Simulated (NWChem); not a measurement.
```json
[
 {"": "A", "SMILES": "C(Cl)(C)(F)Cl", "formula": "C2H3Cl2F", "geometry optimised at": "PBE0/def2-SVP"},
 {"": "B", "SMILES": "C=CBr", "formula": "C2H3Br", "geometry optimised at": "PBE0/def2-SVP"},
 {"": "C", "SMILES": "FC(F)(F)C(F)(F)F", "formula": "C2F6", "geometry optimised at": "PBE0/def2-SVP"},
 {"": "D", "SMILES": "C1=CCC=C1", "formula": "C5H6", "geometry optimised at": "PBE0/def2-SVP"}
]
```

Q: Rank by dipole moment, lowest first, as NWChem gives it at B3LYP/6-31G*. Flexible species stand in one conformer each, which need not be the lowest.

A: C (0.00 D), D (0.46 D), B (1.51 D), A (2.04 D)
